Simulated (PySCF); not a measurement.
# C3H7ClGe: core binding energies at several levels of theory

Aim: compute the core binding energies of C3H7ClGe (`C=C[C@H](Cl)[GeH3]`) at several levels, and see how far they spread and what each costs.

Computed with PySCF 2.14.0, with density-fitted response routines of our own, on a single molecule in the gas phase. Atoms count from 0, in the outputs and in this text.

## 1. The molecule as given

12 atoms, charge 0, multiplicity 1; geometry from: GFN2-xTB. The atoms were then displaced at random by about 0.01 Å, so the start is not that level's minimum.

Bonds of the start (Å): C0–C1 1.30, C1–C2 1.47, C2–Cl3 1.77, C2–Ge4 2.00, C0–H5 1.06, C0–H6 1.10, C1–H7 1.07, C2–H8 1.07, Ge4–H9 1.49, Ge4–H10 1.49, Ge4–H11 1.50.

## 2. Relaxing the molecule at PBE0-D3(BJ)/def2-SVP

The job: settings as JSON, then the geometry in Å.

```
{"job": {"xc": "PBE0", "basis": "def2-SVP", "d3": "d3bj", "grid": 1, "shake": 0.01, "kind": "geom"}, "charge": 0, "multiplicity": 1}
C     -1.229020     0.928700    -1.453490
C     -1.014680     0.365300    -0.298950
C     -0.036510    -0.711350    -0.114050
Cl    -0.744440    -2.102940     0.729300
Ge     1.460260    -0.223300     1.118000
H     -0.745420     0.658060    -2.361810
H     -1.949620     1.755660    -1.551980
H     -1.520320     0.682730     0.592440
H      0.342330    -1.078840    -1.043820
H      2.277550     0.907830     0.583410
H      2.321460    -1.413090     1.353950
H      0.878090     0.202970     2.437970
```

Run with:

```console
OMP_NUM_THREADS=1 python probes_run.py task.json out
```

This one command runs all jobs of the session in turn.

The log of the run:

```text
step   0  E = -2654.64721393  max force = 0.036266
step   1  E = -2654.65436132  max force = 0.005876
step   2  E = -2654.65472628  max force = 0.002397
step   3  E = -2654.65466858  max force = 0.002718
step   4  E = -2654.65480057  max force = 0.000375
step   5  E = -2654.65480484  max force = 0.000375
optimisation converged
```

It took 47 s on 1 thread of Arm Neoverse V1, shared host; peak memory 0.51 GiB.

The steps of the relaxation: (the energy doesn't fall at every step)

| step | energy from step 0 (eV) | largest force component (eV/Å) |
| --- | --- | --- |
| 0 | 0.0000 | 1.8649 |
| 1 | -0.1945 | 0.3022 |
| 2 | -0.2044 | 0.1233 |
| 3 | -0.2029 | 0.1398 |
| 4 | -0.2064 | 0.0193 |
| 5 | -0.2066 | 0.0193 |

Close pairs (by a distance rule), those that changed most:

| bond | before (Å) | after (Å) | change (Å) |
| --- | --- | --- | --- |
| Ge4–H10 | 1.488 | 1.537 | +0.049 |
| Ge4–H9 | 1.494 | 1.541 | +0.047 |
| C2–Cl3 | 1.775 | 1.810 | +0.035 |
| Ge4–H11 | 1.504 | 1.537 | +0.032 |
| C0–C1 | 1.302 | 1.335 | +0.032 |
| C0–H5 | 1.064 | 1.095 | +0.031 |
| C2–H8 | 1.069 | 1.100 | +0.031 |
| C1–H7 | 1.073 | 1.097 | +0.024 |

The final coordinates are the input of the step that follows.

| at the end point | value |
| --- | --- |
| point group (found at 0.08 Å tolerance) | C1 |
| rotational constants (GHz, main isotopes) | 2.652, 1.746, 1.114 |
| dipole moment (D) | 1.65 |

## 3. Core-electron binding energies: SCAN, X2C

The job: settings as JSON, then the geometry in Å.

```
{"job": {"kind": "xps"}, "charge": 0, "multiplicity": 1}
C     -2.536635    -1.655251    -1.657756
C     -2.329565    -2.266973    -0.489587
C     -1.343432    -3.358284    -0.282130
Cl    -2.130277    -4.782345     0.510004
Ge     0.159276    -2.805181     0.883029
H     -2.006118    -1.964616    -2.563945
H     -3.237791    -0.821993    -1.747312
H     -2.878721    -1.944237     0.403254
H     -0.943113    -3.716221    -1.241801
H      0.924277    -1.654863     0.199804
H      1.088385    -4.009422     1.101257
H     -0.425906    -2.327018     2.221184
```

Method: delta-SCF UKS SCAN, pcX-2 on the ionised atom, pcseg-1 elsewhere, spin-free X2C.

The log of the run:

```text
ground state, core basis on atom 0 (C), 153 functions
  cycle   1  E = -2673.87948122  |g| = 3.70e-01
  cycle   2  E = -2673.86347867  |g| = 4.36e-01
  cycle   3  E = -2673.91584393  |g| = 6.32e-02
  cycle   4  E = -2673.91645932  |g| = 4.56e-02
  cycle   5  E = -2673.91702865  |g| = 1.21e-02
  cycle   6  E = -2673.91706407  |g| = 3.42e-03
  cycle   7  E = -2673.91706658  |g| = 1.19e-03
  cycle   8  E = -2673.91706803  |g| = 3.39e-04
  E(ground) = -2674.05701801 Eh
hole in C 1s of atom 0
  cycle   1  E = -2662.65989281  |g| = 1.50e+00
  cycle   2  E = -2661.09662315  |g| = 2.08e+00
  cycle   3  E = -2663.02587358  |g| = 5.83e-01
  cycle   4  E = -2663.18756978  |g| = 3.32e-01
  cycle   5  E = -2663.23462029  |g| = 1.52e-01
  cycle   6  E = -2663.24508483  |g| = 4.22e-02
  cycle   7  E = -2663.24601957  |g| = 1.34e-02
  cycle   8  E = -2663.24611280  |g| = 6.35e-03
  cycle   9  E = -2663.24614785  |g| = 2.30e-03
  cycle  10  E = -2663.24615478  |g| = 1.17e-03
  cycle  11  E = -2663.24615974  |g| = 5.27e-04
  cycle  12  E = -2663.24615936  |g| = 1.82e-04
  E(ion) = -2663.38448741 Eh   <S^2> = 0.7858   hole on atom = 1.000   binding energy = 290.414 eV
ground state, core basis on atom 1 (C), 153 functions
  cycle   1  E = -2673.91730447  |g| = 6.22e-02
  cycle   2  E = -2673.91652813  |g| = 6.10e-02
  cycle   3  E = -2673.91711763  |g| = 3.90e-02
  cycle   4  E = -2673.91751812  |g| = 8.21e-03
  cycle   5  E = -2673.91753875  |g| = 8.91e-04
  cycle   6  E = -2673.91754041  |g| = 2.23e-04
  E(ground) = -2674.05775780 Eh
hole in C 1s of atom 1
  cycle   1  E = -2662.64575235  |g| = 1.51e+00
  cycle   2  E = -2660.52552955  |g| = 2.31e+00
  cycle   3  E = -2662.93250687  |g| = 6.39e-01
  cycle   4  E = -2663.10807457  |g| = 4.64e-01
  cycle   5  E = -2663.21168804  |g| = 1.65e-01
  cycle   6  E = -2663.22347887  |g| = 6.44e-02
  cycle   7  E = -2663.22579053  |g| = 1.97e-02
  cycle   8  E = -2663.22609661  |g| = 8.73e-03
  cycle   9  E = -2663.22624125  |g| = 5.57e-03
  cycle  10  E = -2663.22634422  |g| = 4.35e-03
  cycle  11  E = -2663.22640308  |g| = 2.86e-03
  cycle  12  E = -2663.22642733  |g| = 1.19e-03
  cycle  13  E = -2663.22642747  |g| = 5.64e-04
  cycle  14  E = -2663.22643031  |g| = 1.83e-04
  E(ion) = -2663.36443070 Eh   <S^2> = 0.8345   hole on atom = 1.000   binding energy = 290.980 eV
ground state, core basis on atom 2 (C), 153 functions
  cycle   1  E = -2673.91929222  |g| = 5.97e-02
  cycle   2  E = -2673.91900977  |g| = 3.91e-02
  cycle   3  E = -2673.91894538  |g| = 4.14e-02
  cycle   4  E = -2673.91941180  |g| = 7.37e-03
  cycle   5  E = -2673.91942402  |g| = 1.46e-03
  cycle   6  E = -2673.91942480  |g| = 2.26e-04
  E(ground) = -2674.05843781 Eh
hole in C 1s of atom 2
  cycle   1  E = -2662.60134169  |g| = 1.52e+00
  cycle   2  E = -2661.08268452  |g| = 2.30e+00
  cycle   3  E = -2663.06035368  |g| = 5.16e-01
  cycle   4  E = -2663.12421050  |g| = 3.50e-01
  cycle   5  E = -2663.18591009  |g| = 1.24e-01
  cycle   6  E = -2663.19367336  |g| = 2.59e-02
  cycle   7  E = -2663.19407053  |g| = 1.01e-02
  cycle   8  E = -2663.19414439  |g| = 5.41e-03
  cycle   9  E = -2663.19417474  |g| = 2.52e-03
  cycle  10  E = -2663.19418872  |g| = 1.69e-03
  cycle  11  E = -2663.19420104  |g| = 1.28e-03
  cycle  12  E = -2663.19420714  |g| = 9.46e-04
  cycle  13  E = -2663.19422000  |g| = 6.74e-04
  cycle  14  E = -2663.19422239  |g| = 3.59e-04
  E(ion) = -2663.33007459 Eh   <S^2> = 0.7862   hole on atom = 1.000   binding energy = 291.934 eV
ground state, core basis on atom 3 (Cl), 164 functions
  cycle   1  E = -2674.10017611  |g| = 4.86e-01
  cycle   2  E = -2674.10030174  |g| = 4.82e-02
  cycle   3  E = -2674.10019775  |g| = 4.05e-02
  cycle   4  E = -2674.10043772  |g| = 1.28e-02
  cycle   5  E = -2674.10048047  |g| = 4.88e-03
  cycle   6  E = -2674.10048587  |g| = 7.04e-04
  cycle   7  E = -2674.10048803  |g| = 1.85e-04
  E(ground) = -2674.22642639 Eh
hole in Cl 1s of atom 3
  cycle   1  E = -2568.90488312  |g| = 5.47e+00
  cycle   2  E = -2568.71232677  |g| = 2.38e+00
  cycle   3  E = -2566.55250393  |g| = 2.10e+00
  cycle   4  E = -2570.04278383  |g| = 4.10e-01
  cycle   5  E = -2570.12743148  |g| = 2.27e-01
  cycle   6  E = -2570.15547600  |g| = 7.56e-02
  cycle   7  E = -2570.15811193  |g| = 2.83e-02
  cycle   8  E = -2570.15850746  |g| = 9.75e-03
  cycle   9  E = -2570.15853020  |g| = 7.22e-03
  cycle  10  E = -2570.15855649  |g| = 1.41e-03
  cycle  11  E = -2570.15856170  |g| = 5.44e-04
  cycle  12  E = -2570.15856028  |g| = 3.63e-04
  E(ion) = -2570.29215905 Eh   <S^2> = 0.7530   hole on atom = 1.000   binding energy = 2828.195 eV
hole in Cl 2p of atom 3
  cycle   1  E = -2666.03989216  |g| = 1.70e+00
  cycle   2  E = -2665.40452629  |g| = 1.58e+00
  cycle   3  E = -2666.14211581  |g| = 7.79e-01
  cycle   4  E = -2666.48951100  |g| = 2.13e-01
  cycle   5  E = -2666.49227841  |g| = 1.97e-01
  cycle   6  E = -2666.51316187  |g| = 4.24e-02
  cycle   7  E = -2666.51409911  |g| = 8.82e-03
  cycle   8  E = -2666.51412756  |g| = 4.63e-03
  cycle   9  E = -2666.51413864  |g| = 1.32e-03
  cycle  10  E = -2666.51413972  |g| = 6.34e-04
  cycle  11  E = -2666.51414175  |g| = 3.89e-04
  E(ion) = -2666.64826042 Eh   <S^2> = 0.7527   hole on atom = 1.001   binding energy = 206.212 eV
  2p3/2 = 205.613 eV   2p1/2 = 207.268 eV
```

Wall time 43 s (1 thread of Arm Neoverse V1, shared host); peak memory 0.56 GiB.

The holes in one table. −ε is the ground-state orbital energy:

| hole | stands for | environment | ΔSCF (eV; 2p as the shell's mean) | −ε (eV) | ⟨S²⟩ |
| --- | --- | --- | --- | --- | --- |
| C1s on C0 | C0 | terminal =CH2 carbon | 290.41 | 274.0 | 0.786 |
| C1s on C1 | C1 | alkene CH | 290.98 | 274.4 | 0.835 |
| C1s on C2 | C2 | allylic sp3 CH bonded to Cl and Ge | 291.93 | 275.6 | 0.786 |
| Cl1s on Cl3 | Cl3 | chlorine bonded to C | 2828.20 | 2763.5 | 0.753 |
| Cl2p on Cl3 | Cl3 | chlorine bonded to C | 206.16 | 193.3 | 0.753 |

With the spin-orbit splitting: Cl3 2p3/2 205.61, 2p1/2 207.27 eV. The table gives each 2p level as the mean over the whole 2p shell (two parts 2p3/2, one part 2p1/2), which differs a little from the single hole in the log.

## 4. Core-electron binding energies: B3LYP, X2C

The job, as its differences from that of step 3:

```diff
@@ -1,2 +1,2 @@
-{"job": {"kind": "xps"}, "charge": 0, "multiplicity": 1}
+{"job": {"kind": "xps", "xc": "B3LYP"}, "charge": 0, "multiplicity": 1}
 C     -2.536635    -1.655251    -1.657756
```

With the program's defaults for keys left out, this is: delta-SCF UKS B3LYP, pcX-2 on the ionised atom, pcseg-1 elsewhere, spin-free X2C.

The log of the run:

```text
ground state, core basis on atom 0 (C), 153 functions
  cycle   1  E = -2674.01070678  |g| = 3.29e-01
  cycle   2  E = -2674.00202433  |g| = 3.79e-01
  cycle   3  E = -2674.03951908  |g| = 7.50e-02
  cycle   4  E = -2674.04074472  |g| = 3.37e-02
  cycle   5  E = -2674.04104067  |g| = 6.17e-03
  cycle   6  E = -2674.04105211  |g| = 1.49e-03
  cycle   7  E = -2674.04105081  |g| = 4.11e-04
  E(ground) = -2674.04436107 Eh
hole in C 1s of atom 0
  cycle   1  E = -2662.78687096  |g| = 1.51e+00
  cycle   2  E = -2661.83205166  |g| = 1.92e+00
  cycle   3  E = -2663.27407659  |g| = 3.93e-01
  cycle   4  E = -2663.33606521  |g| = 2.20e-01
  cycle   5  E = -2663.36209090  |g| = 6.56e-02
  cycle   6  E = -2663.36389406  |g| = 1.52e-02
  cycle   7  E = -2663.36403441  |g| = 5.60e-03
  cycle   8  E = -2663.36405591  |g| = 2.98e-03
  cycle   9  E = -2663.36406489  |g| = 1.05e-03
  cycle  10  E = -2663.36406623  |g| = 4.85e-04
  E(ion) = -2663.36735975 Eh   <S^2> = 0.7682   hole on atom = 1.000   binding energy = 290.536 eV
ground state, core basis on atom 1 (C), 153 functions
  cycle   1  E = -2674.04141124  |g| = 4.36e-02
  cycle   2  E = -2674.04126241  |g| = 2.98e-02
  cycle   3  E = -2674.04132073  |g| = 2.53e-02
  cycle   4  E = -2674.04148289  |g| = 3.44e-03
  cycle   5  E = -2674.04148770  |g| = 2.20e-04
  E(ground) = -2674.04484336 Eh
hole in C 1s of atom 1
  cycle   1  E = -2662.77471968  |g| = 1.52e+00
  cycle   2  E = -2661.96094864  |g| = 1.93e+00
  cycle   3  E = -2663.27270609  |g| = 3.91e-01
  cycle   4  E = -2663.31602207  |g| = 2.34e-01
  cycle   5  E = -2663.34315050  |g| = 5.13e-02
  cycle   6  E = -2663.34448409  |g| = 1.15e-02
  cycle   7  E = -2663.34459268  |g| = 4.08e-03
  cycle   8  E = -2663.34463225  |g| = 2.91e-03
  cycle   9  E = -2663.34465384  |g| = 1.57e-03
  cycle  10  E = -2663.34466283  |g| = 7.18e-04
  cycle  11  E = -2663.34466315  |g| = 2.05e-04
  E(ion) = -2663.34802278 Eh   <S^2> = 0.7777   hole on atom = 1.000   binding energy = 291.075 eV
ground state, core basis on atom 2 (C), 153 functions
  cycle   1  E = -2674.04177029  |g| = 4.42e-02
  cycle   2  E = -2674.04165203  |g| = 2.95e-02
  cycle   3  E = -2674.04175781  |g| = 2.09e-02
  cycle   4  E = -2674.04186161  |g| = 4.33e-03
  cycle   5  E = -2674.04186720  |g| = 5.68e-04
  cycle   6  E = -2674.04186836  |g| = 1.05e-04
  E(ground) = -2674.04507696 Eh
hole in C 1s of atom 2
  cycle   1  E = -2662.72978218  |g| = 1.53e+00
  cycle   2  E = -2661.49357878  |g| = 2.19e+00
  cycle   3  E = -2663.23210542  |g| = 4.13e-01
  cycle   4  E = -2663.28358260  |g| = 2.45e-01
  cycle   5  E = -2663.31253017  |g| = 7.71e-02
  cycle   6  E = -2663.31539469  |g| = 1.30e-02
  cycle   7  E = -2663.31550532  |g| = 3.62e-03
  cycle   8  E = -2663.31551444  |g| = 1.68e-03
  cycle   9  E = -2663.31551838  |g| = 6.42e-04
  cycle  10  E = -2663.31551975  |g| = 2.87e-04
  E(ion) = -2663.31870365 Eh   <S^2> = 0.7645   hole on atom = 1.000   binding energy = 291.879 eV
ground state, core basis on atom 3 (Cl), 164 functions
  cycle   1  E = -2674.22482862  |g| = 2.65e-01
  cycle   2  E = -2674.22487689  |g| = 5.17e-02
  cycle   3  E = -2674.22471958  |g| = 4.59e-02
  cycle   4  E = -2674.22512511  |g| = 1.35e-02
  cycle   5  E = -2674.22516975  |g| = 3.24e-03
  cycle   6  E = -2674.22517102  |g| = 7.12e-04
  cycle   7  E = -2674.22517438  |g| = 7.55e-05
  E(ground) = -2674.22849398 Eh
hole in Cl 1s of atom 3
  cycle   1  E = -2569.12039560  |g| = 5.52e+00
  cycle   2  E = -2569.26071622  |g| = 2.29e+00
  cycle   3  E = -2569.60116828  |g| = 1.21e+00
  cycle   4  E = -2570.27958853  |g| = 3.94e-01
  cycle   5  E = -2570.34218988  |g| = 2.62e-01
  cycle   6  E = -2570.37569405  |g| = 5.97e-02
  cycle   7  E = -2570.37748180  |g| = 1.77e-02
  cycle   8  E = -2570.37764209  |g| = 3.69e-03
  cycle   9  E = -2570.37764857  |g| = 1.74e-03
  cycle  10  E = -2570.37764934  |g| = 3.83e-04
  E(ion) = -2570.38100196 Eh   <S^2> = 0.7514   hole on atom = 1.000   binding energy = 2825.834 eV
hole in Cl 2p of atom 3
  cycle   1  E = -2666.18576889  |g| = 1.66e+00
  cycle   2  E = -2665.92815123  |g| = 1.42e+00
  cycle   3  E = -2666.50366376  |g| = 5.14e-01
  cycle   4  E = -2666.64213069  |g| = 1.71e-01
  cycle   5  E = -2666.65208872  |g| = 1.05e-01
  cycle   6  E = -2666.65760337  |g| = 2.15e-02
  cycle   7  E = -2666.65783838  |g| = 3.36e-03
  cycle   8  E = -2666.65784653  |g| = 1.73e-03
  cycle   9  E = -2666.65784511  |g| = 4.82e-04
  E(ion) = -2666.66119132 Eh   <S^2> = 0.7534   hole on atom = 1.001   binding energy = 205.917 eV
  2p3/2 = 205.204 eV   2p1/2 = 206.862 eV
```

Run time: 57 s. Hardware: 1 thread of Arm Neoverse V1, shared host; peak memory 0.64 GiB.

Binding energies by hole, beside the orbital energy of the ground state; the difference holds orbital relaxation and, for a density functional, its self-interaction error:

| hole | stands for | environment | ΔSCF (eV; 2p as the shell's mean) | −ε (eV) | ⟨S²⟩ |
| --- | --- | --- | --- | --- | --- |
| C1s on C0 | C0 | terminal =CH2 carbon | 290.54 | 277.3 | 0.768 |
| C1s on C1 | C1 | alkene CH | 291.08 | 277.7 | 0.778 |
| C1s on C2 | C2 | allylic sp3 CH bonded to Cl and Ge | 291.88 | 278.9 | 0.765 |
| Cl1s on Cl3 | Cl3 | chlorine bonded to C | 2825.83 | 2771.9 | 0.751 |
| Cl2p on Cl3 | Cl3 | chlorine bonded to C | 205.76 | 196.1 | 0.753 |

With the spin-orbit splitting: Cl3 2p3/2 205.20, 2p1/2 206.86 eV. The table gives each 2p level as the mean over the whole 2p shell (two parts 2p3/2, one part 2p1/2), which differs a little from the single hole in the log.

## 5. X-ray photoelectron lines: PBE0, X2C

The job, as its differences from that of step 4:

```diff
@@ -1,2 +1,2 @@
-{"job": {"kind": "xps", "xc": "B3LYP"}, "charge": 0, "multiplicity": 1}
+{"job": {"kind": "xps", "xc": "PBE0"}, "charge": 0, "multiplicity": 1}
 C     -2.536635    -1.655251    -1.657756
```

Level: delta-SCF UKS PBE0, pcX-2 on the ionised atom, pcseg-1 elsewhere, spin-free X2C.

The log of the run:

```text
ground state, core basis on atom 0 (C), 153 functions
  cycle   1  E = -2673.37610458  |g| = 3.02e-01
  cycle   2  E = -2673.37199656  |g| = 3.35e-01
  cycle   3  E = -2673.40070210  |g| = 7.00e-02
  cycle   4  E = -2673.40182230  |g| = 2.85e-02
  cycle   5  E = -2673.40203357  |g| = 5.92e-03
  cycle   6  E = -2673.40204271  |g| = 1.46e-03
  cycle   7  E = -2673.40204100  |g| = 4.25e-04
  E(ground) = -2673.40482545 Eh
hole in C 1s of atom 0
  cycle   1  E = -2662.16862349  |g| = 1.51e+00
  cycle   2  E = -2661.49248588  |g| = 1.76e+00
  cycle   3  E = -2662.68063021  |g| = 3.42e-01
  cycle   4  E = -2662.73077347  |g| = 1.56e-01
  cycle   5  E = -2662.74431824  |g| = 4.82e-02
  cycle   6  E = -2662.74535567  |g| = 9.59e-03
  cycle   7  E = -2662.74543581  |g| = 3.83e-03
  cycle   8  E = -2662.74546472  |g| = 2.09e-03
  cycle   9  E = -2662.74547205  |g| = 1.75e-03
  cycle  10  E = -2662.74547518  |g| = 4.79e-04
  E(ion) = -2662.74824200 Eh   <S^2> = 0.7762   hole on atom = 1.000   binding energy = 289.980 eV
ground state, core basis on atom 1 (C), 153 functions
  cycle   1  E = -2673.40287704  |g| = 5.97e-02
  cycle   2  E = -2673.40271514  |g| = 3.13e-02
  cycle   3  E = -2673.40267976  |g| = 3.33e-02
  cycle   4  E = -2673.40296255  |g| = 1.91e-03
  cycle   5  E = -2673.40296446  |g| = 2.06e-04
  E(ground) = -2673.40579108 Eh
hole in C 1s of atom 1
  cycle   1  E = -2662.15595510  |g| = 1.52e+00
  cycle   2  E = -2661.52276970  |g| = 1.80e+00
  cycle   3  E = -2662.65371350  |g| = 3.91e-01
  cycle   4  E = -2662.70167348  |g| = 2.13e-01
  cycle   5  E = -2662.72432649  |g| = 4.16e-02
  cycle   6  E = -2662.72522543  |g| = 1.14e-02
  cycle   7  E = -2662.72535261  |g| = 5.35e-03
  cycle   8  E = -2662.72542568  |g| = 3.74e-03
  cycle   9  E = -2662.72547868  |g| = 1.84e-03
  cycle  10  E = -2662.72549596  |g| = 7.44e-04
  cycle  11  E = -2662.72549664  |g| = 2.17e-04
  E(ion) = -2662.72832078 Eh   <S^2> = 0.7932   hole on atom = 1.000   binding energy = 290.549 eV
ground state, core basis on atom 2 (C), 153 functions
  cycle   1  E = -2673.40430163  |g| = 6.04e-02
  cycle   2  E = -2673.40422837  |g| = 2.73e-02
  cycle   3  E = -2673.40426913  |g| = 2.42e-02
  cycle   4  E = -2673.40441204  |g| = 3.57e-03
  cycle   5  E = -2673.40441435  |g| = 5.39e-04
  cycle   6  E = -2673.40441380  |g| = 1.14e-04
  E(ground) = -2673.40709943 Eh
hole in C 1s of atom 2
  cycle   1  E = -2662.10911312  |g| = 1.52e+00
  cycle   2  E = -2661.08468547  |g| = 2.05e+00
  cycle   3  E = -2662.61640357  |g| = 3.97e-01
  cycle   4  E = -2662.67067986  |g| = 2.09e-01
  cycle   5  E = -2662.69163478  |g| = 6.56e-02
  cycle   6  E = -2662.69371619  |g| = 1.09e-02
  cycle   7  E = -2662.69379746  |g| = 3.29e-03
  cycle   8  E = -2662.69381128  |g| = 1.82e-03
  cycle   9  E = -2662.69381690  |g| = 7.05e-04
  cycle  10  E = -2662.69381655  |g| = 2.89e-04
  E(ion) = -2662.69646784 Eh   <S^2> = 0.7699   hole on atom = 1.000   binding energy = 291.451 eV
ground state, core basis on atom 3 (Cl), 164 functions
  cycle   1  E = -2673.58708774  |g| = 3.26e-01
  cycle   2  E = -2673.58710701  |g| = 4.50e-02
  cycle   3  E = -2673.58687755  |g| = 4.72e-02
  cycle   4  E = -2673.58735661  |g| = 1.11e-02
  cycle   5  E = -2673.58738602  |g| = 2.66e-03
  cycle   6  E = -2673.58738552  |g| = 4.82e-04
  E(ground) = -2673.59001285 Eh
hole in Cl 1s of atom 3
  cycle   1  E = -2568.50406170  |g| = 5.51e+00
  cycle   2  E = -2568.84918705  |g| = 2.14e+00
  cycle   3  E = -2569.26963361  |g| = 9.74e-01
  cycle   4  E = -2569.68471316  |g| = 3.53e-01
  cycle   5  E = -2569.74352283  |g| = 1.90e-01
  cycle   6  E = -2569.76097866  |g| = 4.06e-02
  cycle   7  E = -2569.76183271  |g| = 1.19e-02
  cycle   8  E = -2569.76190735  |g| = 2.48e-03
  cycle   9  E = -2569.76191110  |g| = 1.05e-03
  cycle  10  E = -2569.76191175  |g| = 3.06e-04
  E(ion) = -2569.76456834 Eh   <S^2> = 0.7515   hole on atom = 1.000   binding energy = 2825.234 eV
hole in Cl 2p of atom 3
  cycle   1  E = -2665.55436225  |g| = 1.66e+00
  cycle   2  E = -2665.45827252  |g| = 1.28e+00
  cycle   3  E = -2665.92466193  |g| = 4.19e-01
  cycle   4  E = -2666.01425757  |g| = 1.50e-01
  cycle   5  E = -2666.02332599  |g| = 7.80e-02
  cycle   6  E = -2666.02636076  |g| = 1.52e-02
  cycle   7  E = -2666.02648095  |g| = 2.57e-03
  cycle   8  E = -2666.02648457  |g| = 1.40e-03
  cycle   9  E = -2666.02648546  |g| = 4.43e-04
  E(ion) = -2666.02913278 Eh   <S^2> = 0.7541   hole on atom = 1.001   binding energy = 205.742 eV
  2p3/2 = 205.034 eV   2p1/2 = 206.687 eV
```

Run time: 54 s. Hardware: 1 thread of Arm Neoverse V1, shared host; peak memory 0.74 GiB.

Binding energies by hole, beside the orbital energy of the ground state; the difference holds orbital relaxation and, for a density functional, its self-interaction error:

| hole | stands for | environment | ΔSCF (eV; 2p as the shell's mean) | −ε (eV) | ⟨S²⟩ |
| --- | --- | --- | --- | --- | --- |
| C1s on C0 | C0 | terminal =CH2 carbon | 289.98 | 278.7 | 0.776 |
| C1s on C1 | C1 | alkene CH | 290.55 | 279.1 | 0.793 |
| C1s on C2 | C2 | allylic sp3 CH bonded to Cl and Ge | 291.45 | 280.4 | 0.770 |
| Cl1s on Cl3 | Cl3 | chlorine bonded to C | 2825.23 | 2777.0 | 0.751 |
| Cl2p on Cl3 | Cl3 | chlorine bonded to C | 205.59 | 197.4 | 0.754 |

With the spin-orbit splitting: Cl3 2p3/2 205.03, 2p1/2 206.69 eV. The table gives each 2p level as the mean over the whole 2p shell (two parts 2p3/2, one part 2p1/2), which differs a little from the single hole in the log.

[end of part 1 of 3]
